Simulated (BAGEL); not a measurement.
# C2H2ClSe− (SMILES C=C(Cl)[Se-]): levels of theory compared

We compute a comparison of 4 runs (HF/3-21G, HF/6-31G*, B3LYP/6-31G*, PBE0/def2-SVP) of C2H2ClSe−. 

The calculation is run with BAGEL 1.2.2.

4 further runs of the same task are left out: 4 that didn't finish.

## Step 1: Starting point

C2H2ClSe− has 6 atoms, charge -1, and is taken as a singlet. SMILES: `C=C(Cl)[Se-]`. The C2–Cl3 distance was set to 3.839 Å, away from the relaxed value. At this shape a bond of the SMILES string is far longer than usual.

Bond lengths: C1–C2 1.327 Å, C2–Se4 1.857 Å, C1–H5 1.076 Å, C1–H6 1.078 Å. Angles: C1–C2–Se4 125.8°, C2–C1–H5 119.5°, C2–C1–H6 122.4°, H5–C1–H6 118.1°.

## Step 2: The energy at HF/3-21G (density fitting with qzvpp-jkfit) (run 1)

calc.json reads:

```json
{ "bagel" : [

{
  "title" : "molecule",
  "basis" : "3-21g",
  "df_basis" : "qzvpp-jkfit",
  "angstrom" : true,
  "geometry" : [
    { "atom" : "C", "xyz" : [    1.755221,   -1.617839,    0.923346 ] },
    { "atom" : "C", "xyz" : [    0.749151,   -1.756729,    0.069916 ] },
    { "atom" : "Cl", "xyz" : [   -1.364610,    1.356570,   -0.687360 ] },
    { "atom" : "Se", "xyz" : [    0.269401,   -3.327759,   -0.796954 ] },
    { "atom" : "H", "xyz" : [    2.369831,   -2.468279,    1.160316 ] },
    { "atom" : "H", "xyz" : [    1.985771,   -0.676719,    1.396006 ] }
  ]
},
{ "title" : "hf", "charge" : -1 },
{ "title" : "print", "file" : "orbitals.molden", "orbitals" : true }

]}
```

On the command line:

```bash
$ BAGEL_NUM_THREADS=1 BAGEL calc.json > calc.out
```

Output:

```text
* using 1 threads per process

  ===============================================================
  ===============================================================

  *** Geometry ***

  { "atom" : "C", "xyz" : [      3.316887,     -3.057273,      1.744871 ] },
  { "atom" : "C", "xyz" : [      1.415690,     -3.319737,      0.132122 ] },
  { "atom" : "Cl", "xyz" : [     -2.578739,      2.563546,     -1.298922 ] },
  { "atom" : "Se", "xyz" : [      0.509094,     -6.288553,     -1.506025 ] },
  { "atom" : "H", "xyz" : [      4.478332,     -4.664371,      2.192679 ] },
  { "atom" : "H", "xyz" : [      3.752563,     -1.278814,      2.638069 ] },

  Number of auxiliary basis functions:      580

  Since a DF basis is specified, we compute 2- and 3-index integrals:
    o Being stored without compression. Storage requirement is 0.015 GB

  Number of basis functions:       57
  Number of electrons      :       65

    * METHOD: MOLECULE                             0.26

  *** RHF ***

  === Nuclear Repulsion ===
   221.3776800749

      * DIIS with orbital gradients will be used.

  === RHF iteration (3-21g) ===
      0      -2922.08316255          0.01305174           0.08
      1      -2922.16898416          0.00596803           0.07
      2      -2922.18234565          0.00169439           0.07
[... 14 lines of this table left out ...]
     17      -2922.18441804          0.00000001           0.07
    * SCF iteration converged.

    * Permanent dipole moment:
           (   -3.096414,     4.968333,    -0.984032) a.u.

    * METHOD: HF                                   1.46

    * METHOD: PRINT                                0.01

  ===============================================================
```

Run time: 1.9 s. Hardware: 1 thread of Arm Neoverse V1, shared host; peak memory 0.11 GiB.

## Step 3: The energy at HF/6-31G(d) (density fitting with qzvpp-jkfit, spherical functions) (run 2)

input.json reads:

```json
{ "bagel" : [

{
  "title" : "molecule",
  "basis" : "6-31gs.json",
  "df_basis" : "qzvpp-jkfit",
  "angstrom" : "true",
  "geometry" : [
    { "atom" : "C", "xyz" : [       1.755221,      -1.617839,       0.923346 ] },
    { "atom" : "C", "xyz" : [       0.749151,      -1.756729,       0.069916 ] },
    { "atom" : "Cl", "xyz" : [      -1.364610,       1.356570,      -0.687360 ] },
    { "atom" : "Se", "xyz" : [       0.269401,      -3.327759,      -0.796954 ] },
    { "atom" : "H", "xyz" : [       2.369831,      -2.468279,       1.160316 ] },
    { "atom" : "H", "xyz" : [       1.985771,      -0.676719,       1.396006 ] }
  ]
},

{
  "title" : "hf",
  "charge" : -1
},

{
  "title" : "print",
  "file" : "orbitals.molden",
  "orbitals" : "true"
}

]}
```

The basis set 6-31G* is read from a file made from the Basis Set Exchange's data (not shown).

On the command line:

```bash
$ BAGEL_NUM_THREADS=1 BAGEL input.json > input.out
```

Output:

```text
* using 1 threads per process

  ===============================================================
  ===============================================================

  *** Geometry ***

  { "atom" : "C", "xyz" : [      3.316887,     -3.057273,      1.744871 ] },
  { "atom" : "C", "xyz" : [      1.415690,     -3.319737,      0.132122 ] },
  { "atom" : "Cl", "xyz" : [     -2.578739,      2.563546,     -1.298922 ] },
  { "atom" : "Se", "xyz" : [      0.509094,     -6.288553,     -1.506025 ] },
  { "atom" : "H", "xyz" : [      4.478332,     -4.664371,      2.192679 ] },
  { "atom" : "H", "xyz" : [      3.752563,     -1.278814,      2.638069 ] },

  Number of auxiliary basis functions:      580

  Since a DF basis is specified, we compute 2- and 3-index integrals:
    o Being stored without compression. Storage requirement is 0.031 GB

  Number of basis functions:       82
  Number of electrons      :       65

    * METHOD: MOLECULE                             0.37

  *** RHF ***

  === Nuclear Repulsion ===
   221.3776800749

      * DIIS with orbital gradients will be used.

  === RHF iteration (6-31gs.json) ===
      0      -2935.70046100          0.01139158           0.11
      1      -2935.80530051          0.00700433           0.11
      2      -2935.83122922          0.00216924           0.11
[... 14 lines of this table left out ...]
     17      -2935.83528914          0.00000001           0.11
    * SCF iteration converged.

    * Permanent dipole moment:
           (   -3.074794,     4.831345,    -1.008284) a.u.

    * METHOD: HF                                   2.19

    * METHOD: PRINT                                0.02

  ===============================================================
```

Wall time 2.7 s (1 thread of Arm Neoverse V1, shared host); peak memory 0.15 GiB.

Run 3 isn't shown in full; the table further down has it.

## Step 4: The energy at PBE0/def2-SVP (density fitting with qzvpp-jkfit) (run 4)

job.json reads:

```json
{ "bagel" : [

{
  "title" : "molecule",
  "basis" : "svp",
  "df_basis" : "qzvpp-jkfit",
  "angstrom" : true,
  "geometry" : [
    { "atom" : "C", "xyz" : [       1.755221,      -1.617839,       0.923346 ] },
    { "atom" : "C", "xyz" : [       0.749151,      -1.756729,       0.069916 ] },
    { "atom" : "Cl", "xyz" : [      -1.364610,       1.356570,      -0.687360 ] },
    { "atom" : "Se", "xyz" : [       0.269401,      -3.327759,      -0.796954 ] },
    { "atom" : "H", "xyz" : [       2.369831,      -2.468279,       1.160316 ] },
    { "atom" : "H", "xyz" : [       1.985771,      -0.676719,       1.396006 ] }
  ]
},

{ "title" : "ks", "xc_func" : "pbe0", "charge" : -1 },

{ "title" : "print", "file" : "orbitals.molden", "orbitals" : true }

]}
```

On the command line:

```bash
$ BAGEL_NUM_THREADS=1 BAGEL job.json > job.out
```

Output:

```text
* using 1 threads per process

  ===============================================================
  ===============================================================

  *** Geometry ***

[... 19 lines left out ...]
    * Removing 8901 points whose weight is below 1.00e-10
[... 2 lines left out ...]
  === Nuclear Repulsion ===
   221.3776800749

       - DIIS with orbital gradients will be used.

  === KS iteration (pbe0 / svp) ===
      0      -2823.19163503          0.14469931           0.39
      1      -2490.51375809          0.17523186           0.37
      2      -2607.08113664          0.07838925           0.37
[... 44 lines of this table left out ...]
     47      -2938.07286136          0.00000001           0.39
    * SCF iteration converged.

    * Permanent dipole moment:
           (   -1.766645,     3.230208,    -0.440630) a.u.

    * METHOD: KS                                  18.18

    * METHOD: PRINT                                0.02

  ===============================================================
```

It took 19 s on 1 thread of Arm Neoverse V1, shared host; peak memory 0.4 GiB.

## Step 5: The series

```csv
run,level,energy (Eh),HOMO energy (eV),LUMO energy (eV),HOMO–LUMO gap (eV),wall time
1,HF/3-21G (density fitting with qzvpp-jkfit),-2922.184418,-3.49,3.00,6.49,1.9 s
2,"HF/6-31G* (density fitting with qzvpp-jkfit, spherical functions)",-2935.835289,-3.80,2.81,6.61,2.7 s
3,"B3LYP/6-31G* (density fitting with qzvpp-jkfit, spherical functions)",-2938.854397,-1.40,-0.09,1.31,35 s
4,PBE0/def2-SVP (density fitting with qzvpp-jkfit),-2938.072861,-1.28,0.24,1.52,19 s
```

## Step 6: Summary of results

```
                                                    quantity           value
                                         run 4: total energy  -2938.07286 Eh
                                          run 4: HOMO energy        -1.28 eV
                                          run 4: LUMO energy         0.24 eV
run 4: HOMO–LUMO gap (to an unbound level, set by the basis)         1.52 eV
```

The HOMO–LUMO gap runs from 1.31 eV (B3LYP/6-31G*) to 6.61 eV (HF/6-31G*). Exact exchange widens orbital gaps. Totals of different functionals can't be ranked against each other. All runs together took 58 s, the longest 35 s.
